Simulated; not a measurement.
# TaBr4: what a guessed cell relaxes into

Aim: relax a trial structure of TaBr4 and see where it ends.

Method: DFT PBE, scalar-relativistic, plane waves, PAW.

1 further run of the same task is left out (it didn't finish).

### Step 1. Starting point

Symmetry: P6/mmm, No. 191, hexagonal system. The conventional cell has a = 5.766 Å, b = 5.766 Å, c = 6.172 Å, α = 90.00°, β = 90.00°, γ = 120.00°. Ta (site symmetry 6/mmm) is surrounded by 2 Br at 3.09 Å. Br (site symmetry mmm) is surrounded by 6 Br at 2.88 Å. Br (site symmetry 6/mmm) has 6 Br at 2.88 Å and 2 Ta at 3.09 Å as nearest neighbours.

As a file:

```xyz
5
Lattice="5.7661 0.0000 0.0000 -2.8830 4.9936 0.0000 0.0000 0.0000 6.1718" Properties=species:S:1:pos:R:3 pbc="T T T"
Ta    0.0000    0.0000    3.0859
Br    2.8830    0.0000    0.0000
Br   -1.4415    2.4968    0.0000
Br    1.4415    2.4968    0.0000
Br    0.0000    0.0000    0.0000
```

A structure generator made this guess: random cell by space group and Wyckoff sites (P6/mmm, No. 191). Its size is a rough estimate.

### Step 2. A first look at the guess

File input.yaml:

```yaml
crystal:
  lattice:
    - [5.76606988, 0.0, 0.0]
    - [-2.88303494, 4.99356299, 0.0]
    - [0.0, 0.0, 6.17179753]
  atoms:
    - { symbol: Ta, position: [0.0, 0.0, 0.5] }
    - { symbol: Br, position: [0.5, 0.0, 0.0] }
    - { symbol: Br, position: [0.0, 0.5, 0.0] }
    - { symbol: Br, position: [0.5, 0.5, 0.0] }
    - { symbol: Br, position: [0.0, 0.0, 0.0] }
basis:
  ecutwfc: 420
kpoints:
  mp_grid: { grid: [3, 3, 4] }
hamiltonian:
  xc: pbe
scf:
  occupations: { method: gaussian, width: 0.1 }
  lower_state_search: "off"
output:
  forces: true
  stress: true
  eigenvalues: true
```

Started as:

```bash
> dft run input.yaml --threads 1 --pin off --max-ram 2048MiB --backend cpu --events-out ev --progress --plain --runs-dir out
```

What it wrote, shortened:

```text
[...]
SCF converged after 12 iterations
Free energy (F): -21055.799706 eV
[...]
E sigma→0 (E₀):  -21055.738733 eV
Entropy (-TS):   -0.121945 eV (-24.389 meV/atom)
Fermi energy:    3.886196 eV
[...]
--- Forces (eV/Å), atoms counted from 1 ---
  atom   1  Ta     0.00000000     0.00000000     0.00000000
  atom   2  Br    -0.00000000     0.00000000     0.00000000
  atom   3  Br    -0.00000000    -0.00000000     0.00000000
  atom   4  Br    -0.00000000    -0.00000000     0.00000000
  atom   5  Br    -0.00000000     0.00000000     0.00000000
[...]
--- Stress (GPa, compression-positive) ---
        9.980089       0.000000       0.000000
        0.000000       9.980089       0.000000
        0.000000       0.000000      -7.699377
  P = ⅓ Tr σ = 4.0869 GPa (40.869 kbar)
--- Band table (eV; the first three rows and the last of 9) ---
[...]
```

It took 3.7 s on 1 thread of Arm Neoverse V2, shared host; peak memory 0.39 GiB.

Read-out: pressure 4.1 GPa, largest force 0.00 eV/Å, gap on this mesh none (metal). A cheap, loose relaxation comes first.

### Step 3. Spin check on a coarse mesh

Changes to input.yaml since step 2:

```diff
@@ -6,3 +6,3 @@
   atoms:
-    - { symbol: Ta, position: [0.0, 0.0, 0.5] }
+    - { symbol: Ta, position: [0.0, 0.0, 0.5], spin: 1.0 }
     - { symbol: Br, position: [0.5, 0.0, 0.0] }
@@ -24 +24,4 @@
   eigenvalues: true
+  populations: true
+magnetization:
+  spin_polarized: true
```

Started as:

```bash
> dft run input.yaml --threads 1 --pin off --max-ram 2048MiB --backend cpu --events-out ev --progress --plain --runs-dir out
```

What it wrote, shortened:

```text
[...]
SCF converged after 20 iterations
Magnetization: 4.0532 μB (22.5266 up, 18.4734 down)
Absolute magnetization: 4.0784 μB (∫|ρ↑−ρ↓|, with the PAW one-centre terms)
Spin contamination: 0.0511 ħ² per cell (⟨S²⟩ above its minimum at these occupations)
Per-site moments (μB) at R_I (Å): [(2.5862626854623745, 1.2729332405625002), (0.04882980068589736, 1.1892519120264446), (0.04882980068589743, 1.1892519120264446), (0.048829800685897685, 1.1892519120264446), (-0.004758282733192814, 1.1892519120264446)]
Free energy (F): -21056.853818 eV
[...]
E sigma→0 (E₀):  -21056.818811 eV
Entropy (-TS):   -0.070014 eV (-14.003 meV/atom)
Fermi energy:    3.972112 eV
[...]
--- Forces (eV/Å), atoms counted from 1 ---
  atom   1  Ta     0.00000000    -0.00000000     0.00000000
  atom   2  Br    -0.00000000    -0.00000000     0.00000000
  atom   3  Br     0.00000000     0.00000000     0.00000000
  atom   4  Br     0.00000000     0.00000000     0.00000000
  atom   5  Br    -0.00000000    -0.00000000     0.00000000
[...]
--- Stress (GPa, compression-positive) ---
       10.142128      -0.000000       0.000000
        0.000000      10.142128       0.000000
        0.000000       0.000000      -6.512195
  P = ⅓ Tr σ = 4.5907 GPa (45.907 kbar)
--- Band table (eV; the first three rows and the last of 18) ---
[...]
--- Löwdin populations: 5 sites ---
  site symbol       q [e]    m [muB]
     0     Ta     12.4542     3.9017
     1     Br      7.1204     0.0502
     2     Br      7.1204     0.0502
     3     Br      7.1204     0.0502
     4     Br      6.9609    -0.0242
  spilling = 0.005454 (of n_electrons = 41.000000)
```

It took 9.3 s on 1 thread of Arm Neoverse V2, shared host; peak memory 0.43 GiB.

By site:

| atom | moment in the atom's sphere (μB) | Löwdin electrons |
| --- | --- | --- |
| Ta1 | 2.59 | 12.45 |
| Br2 | 0.05 | 7.12 |
| Br3 | 0.05 | 7.12 |
| Br4 | 0.05 | 7.12 |
| Br5 | 0.00 | 6.96 |

The Löwdin counts miss 0.22 of the 41 electrons, which the atomic orbitals do not span, so they are no charges.

The same cell is solved with trial moments on Ta. The largest site moment that stays is 2.59 μB and the cell's total 4.05 μB. The workflow keeps spin only above 0.25 μB on a site, so spin is kept from here on.

### Step 4. Rough relaxation on the coarse mesh

Changes to input.yaml since step 3:

```diff
@@ -27 +27,6 @@
   spin_polarized: true
+relax:
+  adjacent_minimum: "off"
+  f_tol: 0.04
+  max_steps: 70
+  cell: { stress_tol: 0.4 }
```

Started as:

```bash
> dft run input.yaml --threads 1 --pin off --max-ram 2048MiB --backend cpu --events-out ev --progress --plain --runs-dir out
```

What it wrote:

```text
Warning: RAYON_NUM_THREADS=1 ignored (pool sized by the plan → 1); use --threads N
Engine: dft, aarch64-unknown-linux-gnu
Pseudopotentials: kind: paw
Pseudopotential: Ta, paw, valence charge 13, recommended cutoff 420 eV (normal), Ta.paw
Pseudopotential: Br, paw, valence charge 7, recommended cutoff 420 eV (normal), Br.paw
Functional definition: PBE
  parameter kappa = 0.804
  parameter beta = 0.06672455060314922
  exchange = pbe_x(kappa = kappa, mu = beta*pi^2/3)
  correlation = pbe_c(beta = beta)
Crystal: 5 atoms, lattice volume = 177.706 Å³
Basis set: ecut = 420 eV, 3513 PW (Γ), exchange–correlation on 80×80×90 points (8 copies of the dense FFT grid, shifted against one another)
Bands: 26, of which v1, the nominal top of the filled ones, is band 21 counted from 1 (20 counted from 0)
Symmetry: 24 space group operations
Space group: P6/mmm (ITA 191), of the structure as read, at distance tolerance 5.6e-5 Å
Magnetic group: BNS 191.233 (UNI 1463), of the structure as read, at distance tolerance 5.6e-5 Å
k-points: 9 of 36
Non-local potential: Ta, projectors of the file, l = 0: 3, l = 1: 2, l = 2: 2, l = 3: 1
Non-local potential: Br, projectors of the file, l = 0: 2, l = 1: 2, l = 2: 2
PAW form: soft (Blöchl's): semilocal exchange-correlation on the pseudo side does not see the compensation charge
PAW one-centre angular grid: Ta, 590 points (default); XC on 64 Gauss nodes
PAW one-centre angular grid: Br, 110 points (default); XC on 64 Gauss nodes
Initial density: superposition of atomic densities (chi_scale 0.1, normalization cell, long waves kept (reshape's long-wave potential 0.07 eV rms))
Starting moments: Σ|m| = 1 μB on 1 of 5 sites
Initial wavefunctions: pseudopotential atomic-orbital guess
Functional: x = pbe(κ = 0.804, μ = 0.2195149727645171), c = pbe(β = 0.06672455060314922)
SCF iter   1: F=—  HF=-21061.877495 eV  |F-HF|=—  |Δ(HF+E_count)|=         —  Δρ=6.75e-2 (↑6.75e-2 ↓4.75e-2)  dr2=9.41e1  dr2_m=4.63e-1  M=2.924 μB ∫|m|=2.944 μB  β_m=1.00  ethr=3.10e-3  ⟨swp⟩=6.0  Hψ=2132  notcnv=0
preconditioner: auto → Kerker (q_TF=auto, 2.137 Å⁻¹)  [metal: Δε(μ)=0.017 eV  Ē_g=5.916 eV  σ=0.100 eV  W_gap=0.10  n_scr=22 (ndim 8)  ℏωp=16.0 eV  f_vac=0.134  D(μ)=12.42/eV (n_scr^D=144)]
spin=Collinear: Kerker preconditioning applied to the charge; magnetization (m = ρ↑ − ρ↓) channel mixes plain (no charge-response kernel on spin).
SCF iter   2: F=—  HF=-21057.150899 eV  |F-HF|=—  |Δ(HF+E_count)|=    4.73e0  Δρ=3.04e-2 (↑3.04e-2 ↓1.48e-2)  dr2=1.02e1  dr2_m=2.43e-1  M=1.036 μB ∫|m|=1.168 μB  β_m=0.30  ethr=3.10e-3  ⟨swp⟩=7.8  Hψ=4058  notcnv=0  defer=1
automatic band count: the SCF goes on with 31 bands, as 26 were too few: the levels above may hold too much charge
preconditioner: auto → none  [metal: Δε(μ)=0.017 eV  Ē_g=9.056 eV  σ=0.100 eV  W_gap=0.10  n_scr=22 (ndim 8)  ℏωp=15.9 eV  f_vac=0.154  D(μ)=10.10/eV (n_scr^D=84)]
SCF iter   3: F=—  HF=-21056.354209 eV  |F-HF|=—  |Δ(HF+E_count)|=   7.97e-1  Δρ=8.70e-3 (↑8.05e-3 ↓8.70e-3)  dr2=3.00e-1  dr2_m=5.12e-2  M=2.382 μB ∫|m|=2.404 μB  β_m=1.00  ethr=3.10e-3  ⟨swp⟩=2.3  Hψ=820  notcnv=0  defer=36
SCF iter   4: F=—  HF=-21056.557529 eV  |F-HF|=—  |Δ(HF+E_count)|=   2.03e-1  Δρ=1.77e-2 (↑1.77e-2 ↓8.74e-3)  dr2=7.21e-1  dr2_m=2.39e-1  M=3.726 μB ∫|m|=3.761 μB  β_m=1.00  ethr=7.32e-4  ⟨swp⟩=2.7  Hψ=938  notcnv=0  defer=45
SCF iter   5: F=—  HF=-21056.951097 eV  |F-HF|=—  |Δ(HF+E_count)|=   3.94e-1  Δρ=1.91e-2 (↑1.91e-2 ↓5.40e-3)  dr2=2.14e0  dr2_m=1.34e-1  M=4.395 μB ∫|m|=4.546 μB  β_m=1.00  ethr=7.32e-4  ⟨swp⟩=2.4  Hψ=974  notcnv=0  defer=51
SCF iter   6: F=—  HF=-21056.904557 eV  |F-HF|=—  |Δ(HF+E_count)|=   4.65e-2  Δρ=8.53e-3 (↑8.53e-3 ↓6.47e-3)  dr2=8.95e-1  dr2_m=9.18e-3  M=4.308 μB ∫|m|=4.434 μB  β_m=1.00  ethr=7.32e-4  ⟨swp⟩=2.8  Hψ=838  notcnv=0  defer=57
SCF iter   7: F=—  HF=-21056.851928 eV  |F-HF|=—  |Δ(HF+E_count)|=   5.26e-2  Δρ=4.97e-3 (↑4.97e-3 ↓4.01e-3)  dr2=6.39e-2  dr2_m=2.59e-2  M=3.979 μB ∫|m|=4.026 μB  β_m=0.30  ethr=7.32e-4  ⟨swp⟩=1.9  Hψ=624  notcnv=0  defer=57
Mixer restart at iter 7: flushing history
spin-set hold released at iteration 7 (site moments contracting): the magnetisation degrees of freedom join the quasi-Newton model from the next iteration; the mixer history was flushed
SCF iter   8: F=—  HF=-21056.857255 eV  |F-HF|=—  |Δ(HF+E_count)|=   5.33e-3  Δρ=3.09e-3 (↑2.36e-3 ↓3.09e-3)  dr2=1.55e-1  dr2_m=1.60e-3  M=4.164 μB ∫|m|=4.235 μB  β_m=0.27  ethr=1.56e-4  ⟨swp⟩=1.6  Hψ=707  notcnv=0  defer=57
SCF iter   9: F=—  HF=-21056.876699 eV  |F-HF|=—  |Δ(HF+E_count)|=   1.94e-2  Δρ=1.11e-2 (↑1.11e-2 ↓4.55e-3)  dr2=9.56e-1  dr2_m=6.71e-2  M=3.503 μB ∫|m|=3.607 μB  β_m=0.13  ethr=1.56e-4  ⟨swp⟩=1.7  Hψ=641  notcnv=0  defer=57  recentre
SCF iter  10: F=—  HF=-21056.852224 eV  |F-HF|=—  |Δ(HF+E_count)|=   2.45e-2  Δρ=2.02e-3 (↑9.86e-4 ↓2.02e-3)  dr2=3.22e-2  dr2_m=1.50e-3  M=4.090 μB ∫|m|=4.144 μB  β_m=0.17  ethr=1.56e-4  ⟨swp⟩=1.3  Hψ=612  notcnv=0  defer=57
SCF iter  11: F=—  HF=-21056.855594 eV  |F-HF|=—  |Δ(HF+E_count)|=   3.37e-3  Δρ=3.61e-3 (↑3.61e-3 ↓1.06e-3)  dr2=7.36e-2  dr2_m=7.04e-3  M=3.920 μB ∫|m|=3.955 μB  β_m=0.20  ethr=7.85e-5  ⟨swp⟩=1.8  Hψ=555  notcnv=0  defer=57  recentre
SCF iter  12: F=—  HF=-21056.852953 eV  |F-HF|=—  |Δ(HF+E_count)|=   2.64e-3  Δρ=9.51e-4 (↑6.62e-4 ↓9.51e-4)  dr2=6.83e-3  dr2_m=5.05e-4  M=4.066 μB ∫|m|=4.106 μB  β_m=0.29  ethr=7.85e-5  ⟨swp⟩=1.0  Hψ=528  notcnv=0  defer=57
SCF iter  13: F=—  HF=-21056.853680 eV  |F-HF|=—  |Δ(HF+E_count)|=   7.27e-4  Δρ=5.11e-4 (↑5.11e-4 ↓2.51e-4)  dr2=2.05e-3  dr2_m=1.08e-4  M=4.063 μB ∫|m|=4.095 μB  β_m=0.49  ethr=1.67e-5  ⟨swp⟩=1.1  Hψ=501  notcnv=0  defer=57
SCF iter  14: F=—  HF=-21056.853791 eV  |F-HF|=—  |Δ(HF+E_count)|=   1.11e-4  Δρ=4.46e-4 (↑4.46e-4 ↓1.86e-4)  dr2=1.52e-3  dr2_m=8.95e-5  M=4.063 μB ∫|m|=4.093 μB  β_m=0.72  ethr=5.00e-6  ⟨swp⟩=1.0  Hψ=500  notcnv=0  defer=57
SCF iter  15: F=—  HF=-21056.853843 eV  |F-HF|=—  |Δ(HF+E_count)|=   5.23e-5  Δρ=2.90e-4 (↑2.90e-4 ↓1.31e-4)  dr2=8.41e-4  dr2_m=3.56e-5  M=4.061 μB ∫|m|=4.090 μB  β_m=0.73  ethr=3.70e-6  ⟨swp⟩=1.0  Hψ=500  notcnv=0  defer=57
SCF iter  16: F=—  HF=-21056.853800 eV  |F-HF|=—  |Δ(HF+E_count)|=   4.34e-5  Δρ=9.51e-5 (↑9.51e-5 ↓5.47e-5)  dr2=7.71e-5  dr2_m=4.88e-6  M=4.055 μB ∫|m|=4.083 μB  β_m=0.76  ethr=2.05e-6  ⟨swp⟩=1.0  Hψ=510  notcnv=0  defer=57
SCF iter  17: F=—  HF=-21056.853818 eV  |F-HF|=—  |Δ(HF+E_count)|=   1.80e-5  Δρ=3.05e-5 (↑3.05e-5 ↓2.10e-5)  dr2=2.77e-6  dr2_m=7.19e-7  M=4.053 μB ∫|m|=4.080 μB  β_m=0.74  ethr=1.88e-7  ⟨swp⟩=1.4  Hψ=514  notcnv=0  defer=57
SCF iter  18: F=—  HF=-21056.853818 eV  |F-HF|=—  |Δ(HF+E_count)|=   4.83e-7  Δρ=1.57e-5 (↑1.57e-5 ↓2.09e-6)  dr2=9.40e-7  dr2_m=9.74e-8  M=4.053 μB ∫|m|=4.080 μB  β_m=0.69  ethr=6.77e-9  ⟨swp⟩=2.1  Hψ=816  notcnv=0  defer=57
iter 19 did not close the SCF: its close was put off for a magnetic moment that had not settled (scf_convergence_deferred on its scf_iter line)
SCF iter  19: F=-21056.853818 eV  HF=-21056.853818 eV  |F-HF|=6.03e-9  |Δ(HF+E_count)|=   4.62e-8  Δρ=3.80e-6 (↑3.80e-6 ↓1.42e-6)  dr2=2.13e-8  dr2_m=8.17e-9  M=4.053 μB ∫|m|=4.080 μB  β_m=0.72  ethr=2.44e-10  ⟨swp⟩=10.6  Hψ=2704  notcnv=0
SCF iter  20: F=-21056.853818 eV  HF=-21056.853818 eV  |F-HF|=2.15e-8  |Δ(HF+E_count)|=   5.11e-9  Δρ=2.48e-6 (↑2.48e-6 ↓3.67e-7)  dr2=2.69e-8  dr2_m=2.51e-9  M=4.053 μB ∫|m|=4.080 μB  ethr=5.20e-11  ⟨swp⟩=1.7  Hψ=1565  notcnv=0
SCF 1 converged in 20 iterations: F = -21056.853818 eV  dr2 = 2.69e-8
relax step   1: F+E_penalty+E_count = -21056.85381803 eV  Δ(F+E_penalty+E_count) = +0.000e0 eV  max|allowed force component| = 1.210e-30 eV/Å  Δτ_max = 0.0000 Å  P = +4.591 GPa  Ω = 177.706 Å³  (20 SCF iters, dr2 threshold 1.00e-7 eV, accepted)
[... from here on, the SCF cycles and remarks between the steps are left out ...]
relax step   2: F+E_penalty+E_count = -21057.95467279 eV  Δ(F+E_penalty+E_count) = -1.101e0 eV  max|allowed force component| = 4.049e-30 eV/Å  Δτ_max = 0.0000 Å  P = +1.027 GPa  Ω = 189.508 Å³  energy of the carried Pulay correction = -8.022e-4 eV  (20 SCF iters, dr2 threshold 5.00e-7 eV, accepted)
relax step   3: F+E_penalty+E_count = -21058.77229091 eV  Δ(F+E_penalty+E_count) = -8.176e-1 eV  max|allowed force component| = 6.416e-30 eV/Å  Δτ_max = 0.0000 Å  P = -0.140 GPa  Ω = 188.753 Å³  energy of the carried Pulay correction = -7.060e-4 eV  (14 SCF iters, dr2 threshold 5.00e-7 eV, accepted)
relax step   4: F+E_penalty+E_count = -21059.48956206 eV  Δ(F+E_penalty+E_count) = -7.173e-1 eV  max|allowed force component| = 8.546e-31 eV/Å  Δτ_max = 0.0000 Å  P = -0.504 GPa  Ω = 184.468 Å³  energy of the carried Pulay correction = -3.654e-4 eV  (9 SCF iters, dr2 threshold 5.00e-7 eV, accepted)
relax step   5: F+E_penalty+E_count = -21060.05720280 eV  Δ(F+E_penalty+E_count) = -5.676e-1 eV  max|allowed force component| = 2.693e-29 eV/Å  Δτ_max = 0.0000 Å  P = -0.025 GPa  Ω = 178.782 Å³  energy of the carried Pulay correction = +8.222e-5 eV  (8 SCF iters, dr2 threshold 5.00e-7 eV, accepted)
relax step   6: F+E_penalty+E_count = -21060.31731401 eV  Δ(F+E_penalty+E_count) = -2.601e-1 eV  max|allowed force component| = 1.157e-30 eV/Å  Δτ_max = 0.0000 Å  P = -0.304 GPa  Ω = 186.856 Å³  energy of the carried Pulay correction = -4.508e-4 eV  (9 SCF iters, dr2 threshold 5.00e-7 eV, accepted)
relax step   7: F+E_penalty+E_count = -21060.28422774 eV  Δ(F+E_penalty+E_count) = +3.309e-2 eV  max|allowed force component| = 8.408e-30 eV/Å  Δτ_max = 0.0000 Å  P = +1.422 GPa  Ω = 176.311 Å³  energy of the carried Pulay correction = +3.091e-4 eV  (12 SCF iters, rejected (line search))
relax step   8: F+E_penalty+E_count = -21060.32045756 eV  Δ(F+E_penalty+E_count) = -3.144e-3 eV  max|allowed force component| = 4.996e-30 eV/Å  Δτ_max = 0.0000 Å  P = -0.020 GPa  Ω = 184.187 Å³  energy of the carried Pulay correction = -2.657e-4 eV  (12 SCF iters, accepted)
relax step   9: F+E_penalty+E_count = -21060.33143450 eV  Δ(F+E_penalty+E_count) = -1.098e-2 eV  max|allowed force component| = 3.524e-30 eV/Å  Δτ_max = 0.0000 Å  P = +0.081 GPa  Ω = 184.187 Å³  stress off target by 1.72e-1 GPa  SCF on the basis re-selected at this cell (its energy is not comparable with the rows above)  (5 SCF iters)
basis re-selected at this cell: Δ(F+E_penalty+E_count) = -1.098e-2 eV, ΔP = +0.102 GPa vs the last step (what re-selecting the basis moved, of the pressure what is left beyond the Pulay correction that the steps carried, after the strain that the cell walked since its last selection, with what the two solves' SCF thresholds leave and, on support functions, any second-order correction that the steps lacked; it is no measure of the basis error at this ecutwfc). The dense FFT grid was sized anew with the basis: this SCF ran on 45×45×36 points, the steps before it on 40×40×45, so part of this shift can come from that change (see relax.cell in the input reference). This SCF's stress stands 1.72e-1 GPa from its target on what of the cell is left free (relax.cell.stress_tol is 4.00e-1 GPa) and its largest allowed force component is 3.52e-30 eV/Å (relax.f_tol is 4.00e-2 eV/Å): within both
SCF converged after 5 iterations
Magnetization: 2.7778 μB (21.8889 up, 19.1111 down)
Absolute magnetization: 3.0599 μB (∫|ρ↑−ρ↓|, with the PAW one-centre terms)
Spin contamination: 0.0886 ħ² per cell (⟨S²⟩ above its minimum at these occupations)
Per-site moments (μB) at R_I (Å): [(1.3879591824519262, 1.0021693511321943), (0.00744851685289531, 1.3645356122160588), (0.007448516852895513, 1.3645356122160588), (0.00744851685289557, 1.3645356122160588), (-0.08689724749106317, 1.0021693511321943)]
Free energy (F): -21060.331434 eV
Harris-Foulkes:  -21060.331434 eV  (|F-HF|=9.98e-9)
Internal energy: -21060.293954 eV  (E = F + TS)
E sigma→0 (E₀):  -21060.312694 eV
Entropy (-TS):   -0.037481 eV (-7.496 meV/atom)
Fermi energy:    2.790372 eV
--- Per-component energies (eV) ---
  E_band       = -411.293751
  E_kinetic    = 891.384811
  E_local      = -2422.654803  (includes V_loc(G=0)·N_el)
  E_nonlocal   = 295.214107
  E_hartree    = 795.155684
  E_xc         = -1267.304511
  E_vxc        = -606.506707  (∫ρ·V_xc dr)
  E_paw        = -17383.414797  (= ΣΔE_a)
  E_vpaw       = -159.043834  (= ΣTr[D̂ρ^β])
  E_aug_tail   = 0.000129  (compensation charges beyond the density's cutoff)
  E_ewald      = -1968.674574
  E_smearing   = -0.037481  (= −TS)
  E_closure    = -0.000000  (closes the sum)
  Σ components = -21060.331434   (vs F -21060.331434, Δ=0.00e0)
--- Forces (eV/Å), atoms counted from 1 ---
  atom   1  Ta     0.00000000     0.00000000     0.00000000
  atom   2  Br     0.00000000     0.00000000     0.00000000
  atom   3  Br     0.00000000     0.00000000     0.00000000
  atom   4  Br     0.00000000    -0.00000000     0.00000000
  atom   5  Br     0.00000000     0.00000000     0.00000000
  max |Σ_I F_I| component: 3.42e-30 eV/Å
--- Stress (GPa, compression-positive) ---
        0.172190      -0.000000       0.000000
        0.000000       0.172190       0.000000
        0.000000       0.000000      -0.100497
  P = ⅓ Tr σ = 0.0813 GPa (0.813 kbar)
--- Band table (eV; the first three rows and the last of 18) ---
  k-point 0 ↑: bands = ["-66.5634", "-33.4136", "-33.1305", "-33.1305", "-14.2136", "-11.3449", "-10.6102", "-10.6102", "-2.3214", "-2.2963", "-2.2963", "-0.9313", "0.9715", "1.5803", "1.5803", "1.7306", "1.8061", "1.8061", "1.8862", "1.8862", "2.4863", "2.5528", "2.5528", "3.3285", "3.3285", "3.9913", "8.2803", "8.2803", "9.1816", "10.3775", "10.3775"]
[... 3 lines left out ...]
--- Relaxed structure (8 steps of the walk, 7 accepted, 1 SCFs on fresh bases) ---
  F+E_penalty+E_count = -21060.33143450 eV   max|allowed force component| = 3.524e-30 eV/Å   (the final SCF, on the basis selected at the relaxed cell)
  cell:  # Å, volume = 184.1873 Å³
    - [6.615930241047559, 0.0, 0.0]
    - [-3.3079651205237797, 5.72956365841289, 0.0]
    - [0.0, 0.0, 4.859002914580336]
  atoms:
    - { symbol: Ta, position: [-2.782300604223854e-35, -2.9283999710459942e-36, 0.49999999999999994] }
    - { symbol: Br, position: [0.5, -1.574054218091711e-35, 0.0] }
    - { symbol: Br, position: [-2.7755575615628914e-17, 0.49999999999999994, 0.0] }
    - { symbol: Br, position: [0.5, 0.49999999999999994, 0.0] }
    - { symbol: Br, position: [2.440095992305729e-35, 1.4754992780157788e-35, 0.0] }
--- Löwdin populations: 5 sites ---
  site symbol       q [e]    m [muB]
     0     Ta     12.2858     2.8724
     1     Br      7.2582     0.0027
     2     Br      7.2582     0.0027
     3     Br      7.2582     0.0027
     4     Br      6.7730    -0.1395
  spilling = 0.004062 (of n_electrons = 41.000000)
```

Wall time 59 s (1 thread of Arm Neoverse V2, shared host); peak memory 0.46 GiB.

Step by step:

```csv
step,E - E(step 1) (eV/cell),largest force component (eV/Å),pressure (GPa),volume (Å³)
1,0.0000,0.0000,4.59,177.71
2,-1.1009,0.0000,1.03,189.51
3,-1.9185,0.0000,-0.14,188.75
4,-2.6357,0.0000,-0.50,184.47
5,-3.2034,0.0000,-0.02,178.78
6,-3.4635,0.0000,-0.30,186.86
7,-3.4304,0.0000,1.42,176.31
8,-3.4666,0.0000,-0.02,184.19
9,-3.4776,0.0000,0.08,184.19
```

Step 1 is the start. Step 9 repeats the geometry before it on a plane-wave basis chosen anew for that cell, so its energy need not be comparable with the rows above. Step 7 was tried and not accepted.

|  | before | after | change |
| --- | --- | --- | --- |
| a (Å) | 5.766 | 6.616 | +14.7 % |
| b (Å) | 5.766 | 6.616 | +14.7 % |
| c (Å) | 6.172 | 4.859 | -21.3 % |
| volume (Å³/atom) | 35.54 | 36.84 | +3.6 % |
| shortest distance (Å) | 2.883 | 2.430 | -15.7 % |
| space group (0.01 Å) | P6/mmm | P6/mmm | same |

Forces and stress were held to the start's 24 operations: a distortion of lower symmetry was not tested.

Site by site:

| atom | moment in the atom's sphere (μB) | Löwdin electrons |
| --- | --- | --- |
| Ta1 | 1.39 | 12.29 |
| Br2 | 0.01 | 7.26 |
| Br3 | 0.01 | 7.26 |
| Br4 | 0.01 | 7.26 |
| Br5 | -0.09 | 6.77 |

The Löwdin counts miss 0.17 of the 41 electrons, which the atomic orbitals do not span, so they are no charges.

[end of part 1 of 2]
